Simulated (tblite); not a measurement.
# GFN2-xTB run of C2H5AlO (SMILES C=[CH][AlH][OH])

Aim: the energy change on altering one bond length of C2H5AlO at GFN2-xTB, from 2 runs. 

The calculation is run with tblite 0.8.0.

12 further runs of the same task are left out: 12 set aside as unsound or not needed.

## Step 1: Starting point

C2H5AlO has 9 atoms, charge 0, and is taken as a singlet. As SMILES, `C=[CH][AlH][OH]`. The shape was relaxed beforehand at GFN2-xTB. This is one conformer, not always the lowest.

Bond lengths: C1–C2 1.332 Å, C2–Al3 1.987 Å, Al3–O4 1.641 Å, C1–H5 1.084 Å, C1–H6 1.082 Å, C2–H7 1.091 Å, Al3–H8 1.531 Å, O4–H9 0.947 Å. Angles: C1–C2–Al3 122.5°, C2–Al3–O4 124.6°, C1–C2–H7 117.1°, Al3–C2–H7 120.4°, C2–C1–H5 123.6°, C2–C1–H6 121.1°, C2–Al3–H8 120.2°, O4–Al3–H8 115.2°, Al3–O4–H9 178.5°, H5–C1–H6 115.3°.

## Step 2: The harmonic vibrations at GFN2-xTB

start.xyz reads:

```xyz
9
start geometry
C      0.297957     1.293688    -1.004634
C      0.619429     0.008261    -0.870110
Al    -0.075289    -1.115493     0.613835
O     -1.091032    -0.585400     1.788038
H      0.666274     1.923859    -1.805531
H     -0.364166     1.780860    -0.300930
H      1.292032    -0.416426    -1.616787
H      0.332552    -2.587230     0.720333
H     -1.677767    -0.302130     2.475786
```

xtb_job.py reads:

```python
import json
import numpy as np
from tblite.interface import Calculator
from tblite.interface import symbols_to_numbers
from ase.data import atomic_masses

symbols = list(map(str, np.loadtxt("start.xyz", skiprows=2, usecols=0, dtype=str, ndmin=1)))
numbers = np.array(symbols_to_numbers(symbols))
positions = np.loadtxt("start.xyz", skiprows=2, usecols=(1, 2, 3), ndmin=2) / 0.52917721

xtb = Calculator("GFN2-xTB", numbers, positions, charge=0, uhf=0)
xtb.set("verbosity", 0)
xtb.set("accuracy", 0.01)
wfn = xtb.singlepoint()
h = 0.005  # bohr
n = positions.size
H, D = np.zeros((n, n)), np.zeros((n, 3))
for a in range(n):
    g, d = [], []
    for sign in (1, -1):
        x = positions.ravel().copy()
        x[a] += sign * h
        xtb.update(x.reshape(-1, 3))
        y = xtb.singlepoint()
        g.append(y.get('gradient').ravel())
        d.append(y.get('dipole'))
    H[a], D[a] = (g[0] - g[1]) / (2 * h), (d[0] - d[1]) / (2 * h)
mass = np.repeat(atomic_masses[numbers], 3)
H = (H + H.T) / 2 / np.sqrt(np.outer(mass, mass))
# project out translations and rotations
com = positions - atomic_masses[numbers] @ positions / atomic_masses[numbers].sum()
T = [np.tile(v, len(numbers)) for v in np.eye(3)] + [np.cross(com, v).ravel() for v in np.eye(3)]
U, sv, _ = np.linalg.svd((np.array(T) * np.sqrt(mass)).T)
Q = U[:, (sv > 1e-3 * sv.max()).sum():]
w, V = np.linalg.eigh(Q.T @ H @ Q)
freq = np.sign(w) * np.sqrt(np.abs(w)) * 5140.487
inten = (((Q @ V).T / np.sqrt(mass)) @ D) ** 2
inten = inten.sum(axis=1) * 974.88
print(f"E = {wfn.get('energy'):.8f} Eh, max gradient {np.abs(wfn.get('gradient')).max():.2e} Eh/bohr")
print("mode   frequency/cm^-1   IR/(km/mol)")
for i, (v, s) in enumerate(zip(freq, inten), 1):
    print(f"{i:4d} {v:14.2f} {s:14.3f}")
zpe = freq[freq > 0].sum() / 2 / 219474.63
print(f"imaginary modes: {(freq < -10).sum()}, zero-point energy {zpe:.6f} Eh = {zpe * 27.211386:.4f} eV")
out = {k: np.asarray(wfn.get(k)).tolist() for k in ("energy", "gradient", "charges", "dipole", "orbital-energies", "orbital-occupations")}
out.update(symbols=symbols, positions=(positions * 0.529177210903).tolist(), frequencies=freq.tolist(), intensities=inten.tolist(), zpe=zpe)
json.dump(out, open("results.json", "w"))
```

Command:

```sh
$ python xtb_job.py
```

Output:

```text
E = -11.98307315 Eh, max gradient 2.25e-05 Eh/bohr
mode   frequency/cm^-1   IR/(km/mol)
   1          98.73          0.087
   2         109.28          0.545
   3         276.71         26.198
   4         312.85          1.688
   5         446.53         91.677
   6         493.18        147.330
   7         521.55         85.669
   8         544.79         30.111
   9         654.62        161.993
  10         904.55        160.797
  11         922.12         13.590
  12         968.71         34.224
  13        1043.55         14.069
  14        1237.47         11.234
  15        1404.36          0.060
  16        1618.53          6.941
  17        1848.72        382.722
  18        2938.92         61.686
  19        3022.67         69.088
  20        3044.19         41.308
  21        3757.10         30.599
imaginary modes: 0, zero-point energy 0.059618 Eh = 1.6223 eV
```

It took 0.59 s on 1 thread of Intel Xeon at 2.70GHz, shared host.

## Step 3: The distorted shape: energy and gradient at GFN2-xTB

job.py reads:

```python
import json
import numpy as np
from tblite.interface import Calculator
from tblite.interface import symbols_to_numbers

geometry = """
C      0.456777     1.220211    -1.182707
C      0.765057    -0.068299    -1.046937
Al     0.078627    -1.190269     0.442103
O     -1.096450    -0.591230     1.791030
H      0.825277     1.843071    -1.989227
H     -0.195793     1.717041    -0.476947
H      1.429317    -0.501219    -1.796627
H      0.499637    -2.658339     0.549943
H     -1.689380    -0.318020     2.477530
"""
lines = [l.split() for l in geometry.strip().splitlines()]
symbols = [l[0] for l in lines]
numbers = np.array(symbols_to_numbers(symbols))
positions = np.array([l[1:4] for l in lines], float) / 0.529177210903

tb = Calculator("GFN2-xTB", numbers, positions, charge=0, uhf=0)
tb.set("verbosity", 0)
tb.set("accuracy", 0.1)
tb.add("spin-polarization", 1.0)
wfn = tb.singlepoint()

print(f"Total energy: {wfn.get('energy') * 27.211386:.8f} eV")
eps = np.atleast_2d(wfn.get("orbital-energies")) * 27.211386
occ = np.atleast_2d(wfn.get("orbital-occupations"))
filled = occ.sum(axis=0) if eps.shape[0] == 1 else occ[0]
homo = np.nonzero(filled > 0.5)[0].max()
print("  MO   occupation   energy/eV")
for i in range(max(0, homo - 4), min(eps.shape[1], homo + 5)):
    print(f"{i + 1:4d} {filled[i]:10.4f} {eps[0, i]:12.4f}")
mu = wfn.get("dipole") * 2.541746
print(f"Dipole moment: {np.linalg.norm(mu):.4f} D, components " + " ".join(f"{c:.4f}" for c in mu))
q = wfn.get("charges")
g = wfn.get("gradient")
print("atom     charge      dE/dx        dE/dy        dE/dz   (Eh/bohr)")
for i, s in enumerate(symbols):
    print(f"{s:<2}{i + 1:<3} {q[i]:9.4f} {g[i, 0]:12.7f} {g[i, 1]:12.7f} {g[i, 2]:12.7f}")
print(f"gradient norm {np.linalg.norm(g):.6f} Eh/bohr")
out = {k: np.asarray(wfn.get(k)).tolist() for k in ("energy", "gradient", "charges", "dipole", "orbital-energies", "orbital-occupations")}
out.update(symbols=symbols, positions=(positions * 0.529177210903).tolist())
json.dump(out, open("results.json", "w"))
```

Command:

```sh
$ python job.py
```

Output:

```text
Total energy: -325.49622031 eV
  MO   occupation   energy/eV
   7     1.0000     -11.9821
   8     1.0000     -11.8663
   9     1.0000     -11.8413
  10     1.0000     -11.3110
  11     1.0000     -10.3269
  12     0.0000      -6.4027
  13     0.0000      -6.0754
  14     0.0000      -4.2899
  15     0.0000      -3.4563
Dipole moment: 1.0910 D, components -0.0680 1.0189 -0.3839
atom     charge      dE/dx        dE/dy        dE/dz   (Eh/bohr)
C 1     -0.0604    0.0006506   -0.0007053   -0.0002626
C 2     -0.1258    0.0001708    0.0000130   -0.0006190
Al3      0.3725    0.0443514   -0.0230440   -0.0504698
O 4     -0.5106   -0.0440112    0.0222514    0.0505867
H 5      0.0370   -0.0001334    0.0002104   -0.0000339
H 6      0.0557   -0.0000618    0.0002522   -0.0000270
H 7      0.0516   -0.0000720    0.0004280   -0.0000291
H 8     -0.1158    0.0009032   -0.0006133   -0.0009881
H 9      0.2958   -0.0017976    0.0012076    0.0018427
gradient norm 0.100242 Eh/bohr
```

Wall time 0.17 s (1 thread of Intel Xeon at 2.70GHz, shared host).

## Step 4: Summary of results

Level: GFN2-xTB.

```
                                                          quantity         value
                                         first shape: total energy  -11.98307 Eh
                                        first shape: dipole moment        1.50 D
                                          first shape: HOMO energy     -10.09 eV
                                          first shape: LUMO energy      -6.16 eV
                                        first shape: HOMO–LUMO gap       3.93 eV
                             first shape: largest force on an atom    0.001 eV/Å
                           first shape: lowest harmonic wavenumber       99 cm⁻¹
                          first shape: highest harmonic wavenumber     3757 cm⁻¹
                                    first shape: zero-point energy  156.5 kJ/mol
                                     distorted shape: total energy  -11.96177 Eh
                                    distorted shape: dipole moment        1.09 D
                                      distorted shape: HOMO energy     -10.33 eV
                                      distorted shape: LUMO energy      -6.40 eV
                                    distorted shape: HOMO–LUMO gap       3.92 eV
                         distorted shape: largest force on an atom    3.653 eV/Å
energy change with the Al3–O4 bond stretched from 1.641 to 1.887 Å      0.580 eV
```

With the Al3–O4 bond stretched from 1.641 to 1.887 Å the energy rises by 0.58 eV (13.4 kcal/mol). All 21 modes (first shape) are real, so the shape is a minimum at this level.
